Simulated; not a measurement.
# SnSiH4OF (SMILES [F][SnH][O][SiH3]) at U-r2SCAN/def2-SVP (core potential)

What is the vertical ionisation energy of SnSiH4OF at U-r2SCAN/def2-SVP (core potential)? 

Program for the calculation: unnamed code.

106 further runs of the same task are left out: 3 that didn't finish, 103 set aside as unsound or not needed. Runs told in other sessions of the task aren't counted.

### Step 1. The structure to begin with

SnSiH4OF: 8 atoms, total charge 0, spin state doublet. As SMILES, `[F][SnH][O][SiH3]`. The shape is that of a PBE0-D4/def2-TZVP optimisation. This is one conformer, not always the lowest.

Bond lengths: F1–Sn2 1.929 Å, Sn2–O3 1.951 Å, O3–Si4 1.640 Å, Sn2–H5 1.742 Å, Si4–H6 1.486 Å, Si4–H7 1.486 Å, Si4–H8 1.489 Å. Angles: F1–Sn2–O3 102.1°, Sn2–O3–Si4 137.7°, F1–Sn2–H5 106.1°, O3–Sn2–H5 105.6°, O3–Si4–H6 108.6°, O3–Si4–H7 110.5°, O3–Si4–H8 111.0°, H6–Si4–H7 109.2°, H6–Si4–H8 108.8°, H7–Si4–H8 108.7°.

### Step 2. The energy at U-r2SCAN/def2-SVP (core potential)

File input.yaml:

```yaml
crystal:
  periodic: [false, false, false]
  atoms:
    - {symbol: F, position_ang: [-1.607300, 1.731700, 1.020300]}
    - {symbol: Sn, position_ang: [-0.420700, 1.874500, -0.493500]}
    - {symbol: O, position_ang: [0.210000, 0.039300, -0.694400]}
    - {symbol: Si, position_ang: [0.713800, -1.182700, 0.276900]}
    - {symbol: H, position_ang: [-1.435700, 2.176300, -1.877100]}
    - {symbol: H, position_ang: [1.729100, -1.982100, -0.456700]}
    - {symbol: H, position_ang: [-0.427200, -2.061300, 0.643600]}
    - {symbol: H, position_ang: [1.330300, -0.652900, 1.525000]}
basis:
  gaussian: {orbitals: def2-SVP}
hamiltonian: {xc: r2scan}
output: {orbitals: {seedname: orbitals}}
magnetization: {spin_polarized: true, initial_magnetization: 1}
accuracy: high
```

On the command line:

```sh
$ dft run input.yaml --threads 1 --pin off --max-ram 3480MiB --events-out events.jsonl --progress --plain --runs-dir runs
```

Log:

```text
Warning: RAYON_NUM_THREADS=1 ignored (pool sized by the plan → 1); use --threads N
Functional definition: r2SCAN
  name "r2SCAN"
  parameter k0 = 0.174
  parameter k1 = 0.065
  parameter a1 = 4.9479
  exchange = r2scan_x(k0 = k0, k1 = k1, a1 = a1)
  correlation = r2scan_c
2096 factors; integrals over basis functions are off by at most 8.4e-9 eV
mean field evaluation 1: about -18524.3955 eV, gradient 4.6e1 eV
mean field evaluation 2: about -18460.8377 eV, gradient 1.2e2 eV
mean field evaluation 4: about -18531.0532 eV, gradient 1.6e1 eV
mean field evaluation 8: about -18531.9861 eV, gradient 5.2e-1 eV
mean field evaluation 16: about -18531.9879 eV, gradient 3.4e-4 eV
mean field -18531.98785120 eV, -681.0379920992 hartree, gradient 6.5e-8 eV, S^2 0.755946; 0 other end points of the search recorded, 0 dependent functions left out
reference -18531.98785469 eV, -681.0379922273 hartree; 29, 28 occupied and 63, 64 virtual orbitals, 2096 factors
Total energy: -18531.98785469 eV, -681.0379922273 hartree
```

Run time: 36 s. Hardware: 1 thread of Arm Neoverse V1, shared host; peak memory 0.49 GiB.

### Step 3. The singlet cation at the same level

File job.yaml:

```yaml
crystal:
  periodic: [false, false, false]
  atoms:
    - {symbol: F, position_ang: [-1.607300, 1.731700, 1.020300]}
    - {symbol: Sn, position_ang: [-0.420700, 1.874500, -0.493500]}
    - {symbol: O, position_ang: [0.210000, 0.039300, -0.694400]}
    - {symbol: Si, position_ang: [0.713800, -1.182700, 0.276900]}
    - {symbol: H, position_ang: [-1.435700, 2.176300, -1.877100]}
    - {symbol: H, position_ang: [1.729100, -1.982100, -0.456700]}
    - {symbol: H, position_ang: [-0.427200, -2.061300, 0.643600]}
    - {symbol: H, position_ang: [1.330300, -0.652900, 1.525000]}
basis:
  gaussian:
    orbitals: def2-SVP
total_charge: 1
hamiltonian:
  xc: {name: r2SCAN}
accuracy: high
output: {orbitals: {seedname: orbitals}}
```

On the command line:

```sh
$ dft run job.yaml --threads 1 --pin off --max-ram 3480MiB --events-out events.jsonl --progress --plain --runs-dir runs
```

Log:

```text
Warning: RAYON_NUM_THREADS=1 ignored (pool sized by the plan → 1); use --threads N
[... 7 set-up lines as earlier in the session ...]
2092 factors; integrals over basis functions are off by at most 8.4e-9 eV
mean field evaluation 1: about -18502.0043 eV, gradient 1.0e2 eV
mean field evaluation 2: about -18281.3960 eV, gradient 2.8e2 eV
mean field evaluation 4: about -18503.4477 eV, gradient 6.4e1 eV
mean field evaluation 8: about -18522.8293 eV, gradient 1.1e0 eV
mean field evaluation 16: about -18522.8263 eV, gradient 4.2e-4 eV
mean field -18522.82632986 eV, -680.7013123998 hartree, gradient 8.3e-8 eV, S^2 0.000000; 0 other end points of the search recorded, 0 dependent functions left out
reference -18522.82633080 eV, -680.7013124343 hartree; 28, 28 occupied and 64, 64 virtual orbitals, 2092 factors
Total energy: -18522.82633080 eV, -680.7013124343 hartree
```

It took 20 s on 1 thread of Arm Neoverse V1, shared host; peak memory 0.31 GiB.

### Step 4. Results

Level: U-r2SCAN/def2-SVP (core potential).

| quantity | value |
| --- | --- |
| doublet SnSiH4OF: total energy | -681.03799 Eh |
| doublet SnSiH4OF: HOMO energy (highest over α and β) | -6.29 eV |
| doublet SnSiH4OF: LUMO energy (lowest over α and β) | -4.60 eV |
| doublet SnSiH4OF: ⟨S²⟩ | 0.756 |
| singlet cation: total energy | -680.70131 Eh |
| singlet cation: HOMO energy | -12.51 eV |
| singlet cation: LUMO energy | -11.82 eV |
| singlet cation: HOMO–LUMO gap | 0.70 eV |
| vertical ionisation energy (to the singlet cation) | 9.162 eV |

What this shows: The vertical ionisation energy comes to 9.16 eV (884 kJ/mol). Only the singlet of the ionised species was computed; a triplet could lie lower.
